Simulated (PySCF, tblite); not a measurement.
# C₅H₁₅ClOSi₂: geometry, infrared bands and NMR shifts

Wanted: the infrared bands and NMR shifts of C₅H₁₅ClOSi₂ (`CC(C)O[Si@H](C)[SiH2]CCl`), by calculation.

The runs use tblite 0.8.0 and PySCF 2.14.0, with density-fitted response routines of our own; the level of theory stands in each step. All values are computed, except where a source is named. Atoms count from 0, in the outputs and in this text.

## (1) The molecule as given

24 atoms, charge 0, multiplicity 1; geometry from: force field or distance geometry start.

Bonds of the start (Å): C0–C1 1.51, C1–C2 1.52, C1–O3 1.41, O3–Si4 1.71, Si4–C5 1.85, Si4–Si6 2.26, Si6–C7 1.89, C7–Cl8 1.79, C0–H9 1.10, C0–H10 1.10, C0–H11 1.12, C1–H12 1.07, C2–H13 1.12, C2–H14 1.08, C2–H15 1.13, Si4–H16 1.48, C5–H17 1.11, C5–H18 1.12, C5–H19 1.10, Si6–H20 1.45, Si6–H21 1.48, C7–H22 1.08, C7–H23 1.11.

## (2) Geometry optimisation with GFN2-xTB

The job: settings as JSON, then the geometry in Å.

```
{"job": {"kind": "relax", "xc": "GFN2-xTB", "basis": "xTB"}, "charge": 0, "multiplicity": 1}
C     -2.799300     0.933600    -0.386000
C     -1.979600    -0.334600    -0.344600
C     -2.675000    -1.251300     0.651300
O     -0.755400     0.021000     0.259900
Si     0.593300    -0.350100    -0.722300
C      1.520700    -1.737600     0.069700
Si     1.790000     1.562500    -0.782700
C      3.591900     1.266100    -0.300700
Cl     3.669400     0.373300     1.245800
H     -2.102400     1.785000    -0.454100
H     -3.545300     0.926500    -1.194600
H     -3.354000     0.990300     0.582100
H     -1.824700    -0.773700    -1.313200
H     -3.760100    -0.990800     0.674700
H     -2.501700    -2.304600     0.480300
H     -2.292200    -0.972400     1.677800
H      0.169300    -0.735400    -2.083500
H      1.296100    -1.770000     1.158400
H      2.627500    -1.630800    -0.063400
H      1.279800    -2.728000    -0.346700
H      1.648700     2.219000    -2.066000
H      1.266100     2.476600     0.251500
H      4.154000     0.763800    -1.075100
H      3.971000     2.281700    -0.077700
```

Launch:

```bash
$ OMP_NUM_THREADS=1 python probes_run.py task.json out
```

One launch serves the whole session: the jobs run in the order shown.

The program printed:

```text
step      E/eV     max force
  0    -828.02341    2.920
  1    -828.32244    1.414
  2    -828.42072    1.036
  3    -828.49403    0.950
  4    -828.60190    0.607
  5    -828.64869    0.677
  6    -828.70841    0.534
  7    -828.74804    0.434
  8    -828.77885    0.293
  9    -828.80129    0.329
 10    -828.81854    0.315
 11    -828.83060    0.282
 12    -828.83938    0.216
 13    -828.84624    0.206
 14    -828.85259    0.245
 15    -828.85827    0.174
 16    -828.86295    0.144
 17    -828.86697    0.108
 18    -828.87140    0.140
 19    -828.87686    0.182
 20    -828.88313    0.217
 21    -828.88949    0.218
 22    -828.89502    0.166
 23    -828.89914    0.131
 24    -828.90233    0.140
 25    -828.90518    0.120
 26    -828.90815    0.149
 27    -828.91227    0.203
 28    -828.91804    0.247
 29    -828.92454    0.235
 30    -828.93006    0.161
 31    -828.93401    0.128
 32    -828.93743    0.142
 33    -828.94154    0.197
 34    -828.94586    0.195
 35    -828.94789    0.166
 36    -828.95060    0.118
 37    -828.95221    0.096
 38    -828.95606    0.098
 39    -828.95832    0.123
 40    -828.96151    0.122
 41    -828.96387    0.116
 42    -828.96678    0.121
 43    -828.97030    0.142
 44    -828.97446    0.151
 45    -828.97768    0.147
 46    -828.97814    0.243
 47    -828.98097    0.093
 48    -828.98195    0.071
 49    -828.98381    0.053
 50    -828.98458    0.056
 51    -828.98549    0.065
 52    -828.98616    0.054
 53    -828.98686    0.047
 54    -828.98734    0.056
 55    -828.98787    0.055
 56    -828.98841    0.044
 57    -828.98900    0.058
 58    -828.98957    0.054
 59    -828.99008    0.056
 60    -828.99053    0.052
 61    -828.99101    0.045
 62    -828.99158    0.058
 63    -828.99226    0.066
 64    -828.99302    0.075
 65    -828.99386    0.075
 66    -828.99485    0.070
 67    -828.99605    0.081
 68    -828.99732    0.109
 69    -828.99854    0.078
 70    -828.99953    0.077
 71    -829.00032    0.057
 72    -829.00090    0.058
 73    -829.00157    0.056
 74    -829.00234    0.062
 75    -829.00348    0.071
 76    -829.00511    0.086
 77    -829.00728    0.099
 78    -829.00964    0.099
 79    -829.01175    0.110
 80    -829.01341    0.111
 81    -829.01468    0.097
 82    -829.01621    0.077
 83    -829.01781    0.073
 84    -829.02027    0.088
 85    -829.02186    0.106
 86    -829.02419    0.091
 87    -829.02579    0.124
 88    -829.02720    0.088
 89    -829.02859    0.102
 90    -829.02991    0.095
 91    -829.03098    0.076
 92    -829.03212    0.076
 93    -829.03320    0.077
 94    -829.03444    0.089
 95    -829.03558    0.076
 96    -829.03650    0.063
 97    -829.03737    0.066
 98    -829.03837    0.083
 99    -829.03958    0.092
100    -829.04092    0.065
101    -829.04210    0.057
102    -829.04293    0.049
103    -829.04351    0.050
104    -829.04398    0.055
105    -829.04436    0.050
106    -829.04474    0.035
107    -829.04510    0.039
108    -829.04541    0.037
109    -829.04568    0.034
110    -829.04594    0.037
111    -829.04624    0.055
112    -829.04662    0.056
113    -829.04704    0.036
114    -829.04743    0.039
115    -829.04780    0.040
116    -829.04821    0.051
117    -829.04868    0.050
118    -829.04915    0.046
119    -829.04956    0.043
120    -829.04990    0.032
121    -829.05024    0.038
122    -829.05059    0.043
123    -829.05090    0.040
124    -829.05114    0.029
125    -829.05136    0.033
126    -829.05157    0.040
127    -829.05178    0.043
128    -829.05199    0.031
129    -829.05220    0.036
130    -829.05239    0.031
131    -829.05252    0.023
132    -829.05262    0.025
133    -829.05274    0.026
134    -829.05293    0.039
135    -829.05322    0.046
136    -829.05357    0.048
137    -829.05388    0.042
138    -829.05415    0.038
139    -829.05445    0.041
140    -829.05487    0.066
141    -829.05540    0.075
142    -829.05587    0.066
143    -829.05630    0.043
144    -829.05669    0.033
145    -829.05713    0.051
146    -829.05739    0.051
147    -829.05770    0.035
148    -829.05787    0.027
149    -829.05801    0.025
150    -829.05813    0.027
151    -829.05824    0.026
152    -829.05834    0.018
153    -829.05841    0.018
154    -829.05848    0.020
155    -829.05854    0.017
156    -829.05859    0.013
157    -829.05863    0.016
158    -829.05868    0.021
159    -829.05876    0.030
160    -829.05885    0.030
161    -829.05895    0.025
162    -829.05904    0.025
163    -829.05913    0.025
164    -829.05924    0.032
165    -829.05937    0.029
166    -829.05949    0.029
167    -829.05958    0.024
168    -829.05967    0.025
169    -829.05978    0.031
170    -829.05992    0.037
171    -829.06013    0.057
172    -829.06037    0.058
173    -829.06062    0.041
174    -829.06082    0.042
175    -829.06097    0.034
176    -829.06112    0.036
177    -829.06131    0.035
178    -829.06157    0.039
179    -829.06187    0.038
180    -829.06216    0.037
181    -829.06241    0.036
182    -829.06273    0.048
183    -829.06314    0.039
184    -829.06359    0.037
185    -829.06392    0.044
186    -829.06420    0.039
187    -829.06450    0.042
188    -829.06498    0.045
189    -829.06550    0.052
190    -829.06606    0.056
191    -829.06623    0.092
192    -829.06698    0.041
193    -829.06739    0.039
194    -829.06809    0.049
195    -829.06843    0.060
196    -829.06897    0.059
197    -829.06951    0.042
198    -829.07000    0.057
199    -829.07058    0.058
200    -829.07122    0.069
201    -829.07211    0.048
202    -829.07297    0.035
203    -829.07333    0.044
204    -829.07377    0.042
205    -829.07401    0.030
206    -829.07421    0.038
207    -829.07442    0.029
208    -829.07465    0.024
209    -829.07484    0.028
210    -829.07499    0.022
211    -829.07509    0.018
212    -829.07519    0.016
213    -829.07526    0.017
214    -829.07532    0.016
215    -829.07538    0.020
216    -829.07545    0.021
217    -829.07551    0.022
218    -829.07559    0.021
219    -829.07569    0.022
220    -829.07580    0.021
221    -829.07590    0.020
222    -829.07599    0.014
223    -829.07605    0.012
224    -829.07608    0.012
225    -829.07610    0.012
226    -829.07613    0.012
227    -829.07615    0.010
```

Hardware: 1 thread of AMD EPYC, shared host.

The steps of the relaxation: (not every step is listed)

| step | energy from step 0 (eV) | largest force (eV/Å) |
| --- | --- | --- |
| 0 | 0.0000 | 2.9200 |
| 1 | -0.2990 | 1.4142 |
| 2 | -0.3973 | 1.0357 |
| 3 | -0.4706 | 0.9500 |
| 4 | -0.5785 | 0.6065 |
| 5 | -0.6253 | 0.6774 |
| 6 | -0.6850 | 0.5337 |
| 7 | -0.7246 | 0.4336 |
| 8 | -0.7554 | 0.2931 |
| 29 | -0.9011 | 0.2349 |
| 50 | -0.9612 | 0.0558 |
| 71 | -0.9769 | 0.0571 |
| 92 | -1.0087 | 0.0762 |
| 113 | -1.0236 | 0.0357 |
| 134 | -1.0295 | 0.0387 |
| 155 | -1.0351 | 0.0170 |
| 176 | -1.0377 | 0.0356 |
| 197 | -1.0461 | 0.0421 |
| 218 | -1.0522 | 0.0206 |
| 222 | -1.0526 | 0.0139 |
| 223 | -1.0526 | 0.0122 |
| 224 | -1.0527 | 0.0121 |
| 225 | -1.0527 | 0.0121 |
| 226 | -1.0527 | 0.0118 |
| 227 | -1.0527 | 0.0098 |

Close pairs (by a distance rule), those that changed most:

| bond | before (Å) | after (Å) | change (Å) |
| --- | --- | --- | --- |
| O3–Si4 | 1.709 | 1.623 | -0.086 |
| Si4–C5 | 1.847 | 1.910 | +0.063 |
| Si4–Si6 | 2.257 | 2.304 | +0.047 |
| C2–H15 | 1.130 | 1.087 | -0.043 |
| C5–H18 | 1.120 | 1.086 | -0.034 |
| C0–H11 | 1.117 | 1.087 | -0.030 |
| C2–H13 | 1.116 | 1.087 | -0.030 |
| Si6–C7 | 1.889 | 1.918 | +0.029 |

The final coordinates are the input of the step that follows.

## (3) Vibrational analysis with GFN2-xTB

The job: settings as JSON, then the geometry in Å.

```
{"job": {"kind": "ir", "xc": "GFN2-xTB", "basis": "xTB"}, "charge": 0, "multiplicity": 1}
C     -3.049525     0.862621    -0.718772
C     -2.060785    -0.283729    -0.528745
C     -2.453320    -1.162584     0.654377
O     -0.785816     0.273343    -0.325422
Si     0.703292    -0.318255    -0.585672
C      1.139178    -1.833766     0.492740
Si     1.889889     1.585745    -0.059446
C      3.674120     1.433743    -0.746298
Cl     4.428396    -0.040568    -0.088827
H     -2.737198     1.487829    -1.551318
H     -4.044143     0.472934    -0.918041
H     -3.077695     1.473273     0.180200
H     -2.035356    -0.896480    -1.441167
H     -3.453790    -1.561015     0.509834
H     -1.754546    -1.987718     0.756095
H     -2.433349    -0.574021     1.568298
H      0.803965    -0.792720    -1.985430
H      0.903256    -1.653595     1.539638
H      2.200565    -2.055582     0.434974
H      0.605506    -2.731288     0.185143
H      1.425634     2.863740    -0.630109
H      2.073714     1.853223     1.376362
H      3.715143     1.342841    -1.828848
H      4.311130     2.261793    -0.448544
```

The program printed:

```text
mode    cm-1     km/mol
  1      16.5      0.32
  2      21.0      0.15
  3      50.9      1.32
  4      70.1      0.70
  5      78.7      0.58
  6     105.6      0.08
  7     135.1      2.25
  8     160.2      0.51
  9     180.9      0.12
 10     190.0      7.54
 11     193.7      4.14
 12     220.5      2.69
 13     229.6      2.14
 14     330.6      1.29
 15     395.8     26.19
 16     414.6      9.34
 17     452.1      2.13
 18     467.2      0.14
 19     564.5      1.80
 20     613.9    323.05
 21     645.4     44.41
 22     672.4     61.26
 23     696.4     40.98
 24     707.8     55.86
 25     750.8    211.90
 26     755.9     21.55
 27     764.2    108.23
 28     796.8    295.46
 29     826.3     81.48
 30     830.1     36.18
 31     918.8     28.79
 32     938.2      2.18
 33     968.5      0.68
 34    1046.1    182.02
 35    1099.0      7.63
 36    1145.9     18.09
 37    1157.6    161.38
 38    1173.3     96.12
 39    1190.9      2.19
 40    1321.2     15.85
 41    1329.1     21.76
 42    1375.6     12.19
 43    1392.1     16.45
 44    1404.0      9.58
 45    1442.9      6.95
 46    1473.5      1.04
 47    1482.2      1.79
 48    1484.3      1.86
 49    1490.1      0.91
 50    1492.3      3.82
 51    1500.4      2.90
 52    2074.4    246.73
 53    2157.4    404.60
 54    2185.0    205.92
 55    2867.5     64.98
 56    2998.1     11.11
 57    3006.8      6.74
 58    3009.1     34.23
 59    3018.0     17.48
 60    3038.3      1.88
 61    3040.4      2.29
 62    3043.7     47.99
 63    3044.8     23.09
 64    3046.4     56.55
 65    3050.2     27.99
 66    3055.5     20.86
```

Hardware: 1 thread of AMD EPYC, shared host.

The strongest bands and the atoms that carry them (share of the mass-weighted mode):

| cm⁻¹ | km/mol | atoms |
| --- | --- | --- |
| 614 | 323.1 | H16 42 %, H21 23 % |
| 751 | 211.9 | H21 19 %, H23 18 %, C7 15 %, Si6 14 % |
| 797 | 295.5 | H20 43 %, H21 39 % |
| 1046 | 182.0 | O3 46 %, H10 12 % |
| 1158 | 161.4 | C1 36 %, O3 18 % |
| 2074 | 246.7 | H16 96 % |
| 2157 | 404.6 | H20 87 % |
| 2185 | 205.9 | H21 87 % |

## (4) Chemical shifts: PBE0/pcSseg-1

Same as in step 3 but for these lines:

```diff
@@ -1,2 +1,2 @@
-{"job": {"kind": "ir", "xc": "GFN2-xTB", "basis": "xTB"}, "charge": 0, "multiplicity": 1}
+{"job": {"kind": "nmr", "xc": "PBE0", "basis": "pcSseg-1"}, "charge": 0, "multiplicity": 1}
 C     -3.049525     0.862621    -0.718772
```

Method: GIAO PBE0/pcSseg-1 NMR shielding, non-relativistic, gas phase.

The program printed:

```text
coarse grid: 20688 points
cycle   1  E = -1313.0356485544  dE =  6.595e-01  |g| = 7.682e-01  |ddm| = 4.204e+00
cycle   2  E = -1312.9099547870  dE =  1.257e-01  |g| = 1.125e+00  |ddm| = 1.777e+00
cycle   3  E = -1313.1519497280  dE = -2.420e-01  |g| = 1.569e-01  |ddm| = 1.267e+00
cycle   4  E = -1313.1567329855  dE = -4.783e-03  |g| = 3.959e-02  |ddm| = 1.601e-01
cycle   5  E = -1313.1570974075  dE = -3.644e-04  |g| = 8.155e-03  |ddm| = 4.095e-02
cycle   6  E = -1313.1571130925  dE = -1.569e-05  |g| = 2.313e-03  |ddm| = 1.100e-02
cycle   7  E = -1313.1571142605  dE = -1.168e-06  |g| = 5.276e-04  |ddm| = 2.329e-03
final grid: 183432 points
cycle   8  E = -1313.2194933553  dE = -4.354e-05  |g| = 1.215e-02  |ddm| = 2.980e-02
cycle   9  E = -1313.2194664005  dE =  2.695e-05  |g| = 1.683e-02  |ddm| = 2.027e-02
cycle  10  E = -1313.2195233968  dE = -5.700e-05  |g| = 1.943e-03  |ddm| = 1.311e-02
cycle  11  E = -1313.2195241181  dE = -7.213e-07  |g| = 3.606e-04  |ddm| = 2.120e-03
cycle  12  E = -1313.2195241448  dE = -2.664e-08  |g| = 6.999e-05  |ddm| = 3.711e-04
cycle  13  E = -1313.2195241457  dE = -9.372e-10  |g| = 2.861e-05  |ddm| = 9.126e-05
converged SCF energy = -1313.2195241457

GIAO shielding tensors (ppm)
atom      isotropic    diamagn.    paramagn.     s11        s22        s33       span
  0 C      158.667     247.293     -88.626    139.056    150.670    186.274     47.217
  1 C      114.771     238.824    -124.053     85.861    100.629    157.824     71.963
  2 C      159.314     249.586     -90.273    141.745    151.550    184.645     42.900
  3 O      269.306     405.030    -135.723    231.977    272.869    303.073     71.096
  4 Si     354.815     882.361    -527.547    296.494    339.245    428.705    132.211
  5 C      180.067     256.712     -76.645    162.566    187.723    189.914     27.348
  6 Si     421.468     881.291    -459.823    396.445    405.548    462.412     65.968
  7 C      157.312     252.736     -95.424    133.063    142.317    196.555     63.492
  8 Cl     911.213    1146.795    -235.581    818.621    835.794   1079.225    260.604
  9 H       30.245      30.045       0.200     26.076     28.654     36.003      9.927
 10 H       30.805      28.260       2.545     26.505     28.284     37.625     11.120
 11 H       30.505      30.382       0.123     27.820     28.918     34.776      6.955
 12 H       27.872      31.259      -3.387     24.952     27.327     31.337      6.385
 13 H       30.731      29.416       1.315     26.243     28.382     37.568     11.325
 14 H       30.309      32.333      -2.024     25.200     30.656     35.072      9.872
 15 H       30.573      31.715      -1.141     28.249     28.856     34.615      6.366
 16 H       26.104      31.019      -4.915     23.121     25.233     29.958      6.837
 17 H       31.146      33.476      -2.330     28.071     29.158     36.209      8.138
 18 H       31.286      30.334       0.952     25.710     29.876     38.273     12.563
 19 H       30.885      31.964      -1.079     26.555     29.062     37.038     10.484
 20 H       27.639      31.216      -3.576     23.444     26.375     33.099      9.655
 21 H       27.698      30.881      -3.183     24.377     26.649     32.069      7.692
 22 H       28.810      30.172      -1.361     23.743     27.297     35.391     11.649
 23 H       28.620      27.941       0.679     22.395     27.443     36.020     13.625
```

Run time: 2.6 min. Hardware: 1 thread of AMD EPYC, shared host; peak memory 1.1 GiB.

The references, computed at this level on geometries of the same kind, shield at (ppm): 1H TMS 31.72, 13C TMS 186.9, 29Si TMS 349.2, 17O H2O 336.1, 35Cl HCl 950. Their shielding less the atom's gives the shift. The references are single molecules in the gas phase, so shifts against H2O, NH3 or PH3 are not on the usual liquid scales. Atoms listed in one row are averaged.

| atoms | environment | σ (ppm) | δ (ppm) | δ scaled to CDCl3 |
| --- | --- | --- | --- | --- |
| C1 | sp3 CH bonded to O | 114.8 | 72.2 | 68.5 |
| C7 | sp3 CH2 bonded to Cl and Si | 157.3 | 29.6 | 27.0 |
| C0 | methyl carbon | 158.7 | 28.3 | 25.7 |
| C2 | methyl carbon | 159.3 | 27.6 | 25.0 |
| C5 | methyl carbon bonded to Si | 180.1 | 6.9 | 4.8 |
| H16 | hydrogen on a silicon bonded to C, O, Si | 26.10 | 5.61 | – |
| H20 | hydrogen on a silicon bonded to C, Si | 27.64 | 4.08 | – |
| H21 | hydrogen on a silicon bonded to C, Si | 27.70 | 4.02 | – |
| H12 | hydrogen on an sp3 CH bonded to O | 27.87 | 3.85 | 3.73 |
| H23 | hydrogen on an sp3 CH2 bonded to Cl and Si | 28.62 | 3.10 | 3.03 |
| H22 | hydrogen on an sp3 CH2 bonded to Cl and Si | 28.81 | 2.91 | 2.85 |
| H9, H10, H11 | hydrogen on a methyl carbon | 30.52 | 1.20 | 1.24 |
| H13, H14, H15 | hydrogen on a methyl carbon | 30.54 | 1.18 | 1.22 |
| H17, H18, H19 | hydrogen on a methyl carbon bonded to Si | 31.11 | 0.61 | 0.68 |
| O3 | oxygen bonded to C, Si | 269.3 | 66.8 | – |
| Si4 | silicon bonded to C, O, Si, H | 354.8 | -5.7 | – |
| Si6 | silicon bonded to C, Si, 2 H | 421.5 | -72.3 | – |
| Cl8 | chlorine bonded to C | 911 | 39 | – |

The scaled column applies a straight-line fit of computed shieldings to shifts measured in CDCl3, with any fitted terms for Cl, Br or S neighbours (root-mean-square error 0.16 ppm for H, 1.9 ppm for C).

The run also stored atomic charges by several schemes (e):

| atoms | Mulliken | IAO | Hirshfeld | ESP fit |
| --- | --- | --- | --- | --- |
| C0 | -0.21 | -0.42 | -0.12 | -0.65 |
| C1 | -0.03 | 0.11 | 0.06 | 0.67 |
| C2 | -0.24 | -0.43 | -0.13 | -0.53 |
| O3 | -0.64 | -0.65 | -0.22 | -0.58 |
| Si4 | 0.75 | 0.87 | 0.34 | 0.68 |
| C5 | -0.65 | -0.73 | -0.22 | -0.76 |
| Si6 | 0.32 | 0.44 | 0.23 | 0.26 |
| C7 | -0.49 | -0.52 | -0.13 | -0.47 |
| Cl8 | -0.18 | -0.11 | -0.06 | -0.14 |

Mayer bond orders: C0–C1 1.04, C1–C2 1.04, C1–O3 0.85, O3–Si4 0.96, Si4–C5 0.93, Si4–Si6 0.91, Si6–C7 0.83, C7–Cl8 0.94.

Orbitals, density, ELF and potential are computed afterwards from the orbital file.

Frontier orbitals at PBE0/pcSseg-1, with the share of their density that lies nearest to each atom:

| orbital | energy (eV) | lies on |
| --- | --- | --- |
| HOMO | -7.73 | Cl8 22 %; O3 14 %; Si6 13 % |
| LUMO | -0.22 | Si4, Si6 about 16 % each; H16, H20, H21 about 10 % each; O3 6 % |

ELF in a plane through or near 8 of the atoms.

Ten even steps from '0' (0.00) to '9' (1.00):
```
0000000000000000000000000000
0000000000000000000000000000
0000000000000000000000000000
0000000027860000011000000000
0000000049994000277300000000
0000000039993000388523200000
0001762128971010067389920000
0004996561251167043299940000
0001673391295387569678700000
0000154564892381833300000000
0014767502745167379667400000
0037956840142231055699910000
0026832940169840299599900000
0003567604985550399524200000
0000011109994994089300000000
0000000009995996012000000000
0000000004631673000000000000
0000000000000000000000000000
0000000000000000000000000000
0000000000000000000000000000
```
The map spans 14.6 Å across and 10.7 Å up, centred on the molecule. Atoms in the plane (x, y in Å): C0 (2.8, 1.6), C1 (2.1, 0.3), O3 (0.7, 0.5), C5 (-0.7, -2.1), C7 (-3.9, 0.8), Cl8 (-4.3, -1.0), H10 (3.8, 1.5), H18 (-1.7, -2.5).

On the surface of density 0.002 e/bohr³ the electrostatic potential runs from -0.82 V near O3 to 0.93 V near H22.

## (5) What came out

| quantity | value |
| --- | --- |
| strongest single infrared mode (GFN2-xTB) | 2157 cm⁻¹, 405 km/mol |
| zero-point energy (GFN2-xTB) | 116.9 kcal/mol |
| 13C shifts against TMS (PBE0/pcSseg-1) | 72.2, 29.6, 28.3, 27.6, 6.9 ppm |
| 1H shifts against TMS (PBE0/pcSseg-1) | 5.61, 4.08, 4.02, 3.85, 3.10, 2.91, 1.20, 1.18, 0.61 ppm |
| 17O shifts against H2O (PBE0/pcSseg-1) | 66.8 ppm |
| 29Si shifts against TMS (PBE0/pcSseg-1) | -5.7, -72.3 ppm |
| 35Cl shifts against HCl (PBE0/pcSseg-1) | 39 ppm |
| surface potential, least and greatest | -0.82 V and 0.93 V |

**Reading.** The optimisation took 227 steps and gained 1.053 eV; among the bonded pairs, O3–Si4 changed most, from 1.709 to 1.623 Å. No mode is imaginary among the 66: a minimum at this level. The strongest single mode, at 2157 cm⁻¹, moves mainly H20. GFN2-xTB is a fitted tight-binding method: band positions and strengths are rough. Its intensities can rank the bands wrongly. The most deshielded carbon is C1 (sp3 CH bonded to O), at 72.2 ppm: pulled downfield by the heteroatom. At PBE0/pcSseg-1: The widest tensor belongs to Cl8: span 261 ppm, with a paramagnetic part of -236 ppm.
